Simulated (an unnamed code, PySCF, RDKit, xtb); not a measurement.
**C2H7MgN: which of the isomers drawn lies lowest?**

Which of a sample of isomers of C2H7MgN is the most stable in the gas at 298.15 K, and what are its properties? The sample is small against all isomers, and the most stable one of this formula need not be in it. One structure proposed beforehand is put among the starts (marked given), to see whether the search confirms or beats it.

Plan: many cheap relaxations first (GFN2-xTB), then density-functional screening, relaxation at PBE0-D4/def2-SVP, vibrations and a final energy. The numbers are computed, not measured.

1 further run of the same task is left out (set aside as unsound or not needed).

**1. Possible bonding patterns**

Isomers were drawn by moving bonds and hydrogen atoms under normal valences; this is a sample, not all of them. O–O, O–halogen and N–halogen bonds and N–N–N chains are not drawn. That gives 1 candidate.

| label | SMILES | spin |
| --- | --- | --- |
| c023 | C[CH2][Mg][NH2] | singlet |

Candidates are built by distance geometry, with a force field where one applies, in up to four conformers (letters a to d). 6 more come from a given structure, shaken or with two atoms exchanged.

**2. Search with GFN2-xTB**

All 8 starts are relaxed the same way. One of them, c950 (given structure with two atoms exchanged), in full:

Contents of start.xyz:

```xyz
11
c950
C      2.095100    -1.497200    -1.940000
C     -0.402300    -0.030200     1.223200
Mg     0.802500    -0.781200    -0.400500
N     -1.214700     1.059700     0.713300
H     -1.906100     0.723300    -0.138200
H     -1.902000     1.517500     1.517100
H     -0.588800     1.920000     0.316700
H     -1.002000    -0.830700     1.601800
H      0.258500     0.358800     2.084800
H      1.372500    -1.802800    -2.674200
H      2.552800    -0.694200    -2.283400
```

Launch:

```console
xtb start.xyz --gfn 2 --opt --uhf 2
```

What it wrote (excerpt; [...] marks lines left out):

```text
* xtb version 6.7.1
[...]
          :  # basis functions                  29          :
[...]
          :  # electrons                        22          :
[...]
          :  Hamiltonian                  GFN2-xTB          :
[...]
          :  net charge                          0          :
          :  unpaired electrons                  2          :
[...]
   *** convergence criteria satisfied after 19 iterations ***
[...]
   *** GEOMETRY OPTIMIZATION CONVERGED AFTER 36 ITERATIONS ***
[...]
   *** convergence criteria satisfied after 3 iterations ***
[...]
         ::                     SUMMARY                     ::
         :::::::::::::::::::::::::::::::::::::::::::::::::::::
         :: total energy             -11.106750118122 Eh    ::
         :: gradient norm              0.000565146771 Eh/a0 ::
         :: HOMO-LUMO gap              3.374057200025 eV    ::
         ::.................................................::
         :: SCC energy               -11.237275415121 Eh    ::
         :: -> isotropic ES            0.051645294588 Eh    ::
         :: -> anisotropic ES          0.010199063479 Eh    ::
         :: -> anisotropic XC          0.007361632243 Eh    ::
         :: -> dispersion             -0.004999391872 Eh    ::
         :: repulsion energy           0.130525296999 Eh    ::
         :: add. restraining           0.000000000000 Eh    ::
         :: total charge              -0.000000000000 e     ::
         :::::::::::::::::::::::::::::::::::::::::::::::::::::
[...]
        12        1.0000           -0.2783282              -7.5737 (HOMO)
        13                         -0.1543339              -4.1996 (LUMO)
[...]
          | TOTAL ENERGY              -11.106750118122 Eh   |
          | GRADIENT NORM               0.000565146771 Eh/α |
          | HOMO-LUMO GAP               3.374057200025 eV   |
           -------------------------------------------------
[...]
```

**3. Distinct minima at GFN2-xTB**

8 of the 8 relaxations converged; 3 ended on a minimum already found. 5 distinct structures remain:

| label | start | SMILES after | spin | energy (kcal/mol) |
| --- | --- | --- | --- | --- |
| c762 | altered | [CH3][C]([NH2])[MgH2] ‡ | singlet | 0.0 |
| c278 | altered | C[CH2][Mg][NH2] | singlet | 3.3 |
| c023b | drawn | C[CH2][Mg][NH2] | singlet | 4.0 |
| c581 | altered | C[CH2][Mg][NH2] | triplet | 54.2 |
| c950 | altered | [CH2][MgH][CH2]N | triplet | 91.7 |

‡ marks the bonded skeleton alone, with all bonds drawn single: no Lewis structure was assigned that passes a check against the bond lengths.

GFN2-xTB has no spin polarisation, so it can't rank spin states and is rough for open shells.

**4. Single points on the low minima**

A choice of the minima (the low ones first, few conformers of a pattern, up to a cap) and the lowest that fell apart get a single point at r2SCAN-D4/def2-SVP on the tight-binding geometry, and one at HF/STO-3G for comparison. The lowest singlets are also tried as triplets at the same geometry (label ending in t). The first, c278:

Contents of input.yaml:

```yaml
crystal:
  periodic: [false, false, false]
  atoms:
    - {symbol: C, position_ang: [-0.916408, 0.771292, 0.338263]}
    - {symbol: C, position_ang: [-0.078882, -0.013158, 1.331116]}
    - {symbol: Mg, position_ang: [1.503264, -0.934530, 0.262602]}
    - {symbol: N, position_ang: [1.425226, -1.080873, -1.635649]}
    - {symbol: H, position_ang: [-1.294704, 0.111897, -0.445209]}
    - {symbol: H, position_ang: [-1.774443, 1.243398, 0.827450]}
    - {symbol: H, position_ang: [-0.323799, 1.560214, -0.131634]}
    - {symbol: H, position_ang: [-0.697524, -0.775015, 1.812251]}
    - {symbol: H, position_ang: [0.299264, 0.654956, 2.108988]}
    - {symbol: H, position_ang: [1.031668, -0.293594, -2.141452]}
    - {symbol: H, position_ang: [2.186348, -1.424305, -2.213998]}
basis:
  gaussian: {orbitals: def2-SVP}
hamiltonian: {xc: {name: r2SCAN}, dispersion: d4}
scf: {lower_state_search: off}
output: {orbitals: {seedname: orbitals}}
```

Launch:

```console
dft run input.yaml --threads 2 --pin off --max-ram 5220MiB --events-out events.jsonl --progress --plain --runs-dir runs
```

What it wrote (excerpt; [...] marks lines left out):

```text
Warning: RAYON_NUM_THREADS=2 ignored (pool sized by the plan → 2); use --threads N
Functional definition: r2SCAN
  name "r2SCAN"
[...]
1073 factors; their error is unknown
[...]
mean field -9114.53593731 eV, -334.9530176416 hartree, gradient 5.6e-6 eV, S^2 0.000000; 0 other end points of the search recorded, 0 dependent functions left out
reference -9114.53595103 eV, -334.9530181458 hartree; 19, 19 occupied and 76, 76 virtual orbitals, 1073 factors
Total energy: -9114.57901629 eV, -334.9546007653 hartree
Checks for a lower state left out: stability, starts, cluster_reference, orbital_swaps, neighbouring_geometries, increment
```

Wall time 1.5 s (2 threads of Arm Neoverse V2, shared host).

Relative energies in kcal/mol, each column from its lowest structure that stays in one piece:

| label | SMILES | spin | GFN2-xTB | HF/STO-3G | r2SCAN-D4/def2-SVP |
| --- | --- | --- | --- | --- | --- |
| c278 | C[CH2][Mg][NH2] | singlet | 3.3 | 0.0 | 0.0 |
| c023b | C[CH2][Mg][NH2] | singlet | 4.0 | 2.8 | 1.2 |
| c762 | [CH3][C]([NH2])[MgH2] ‡ | singlet | 0.0 | 77.6 | 40.9 |
| c581 | C[CH2][Mg][NH2] | triplet | 54.2 | 107.8 | 59.5 |
| c762t | [CH3][C]([NH2])[MgH2] ‡ | triplet | – | – | 112.8 |

‡ marks the bonded skeleton alone, with all bonds drawn single: no Lewis structure was assigned that passes a check against the bond lengths.

(Part 1 of 4 ends here.)
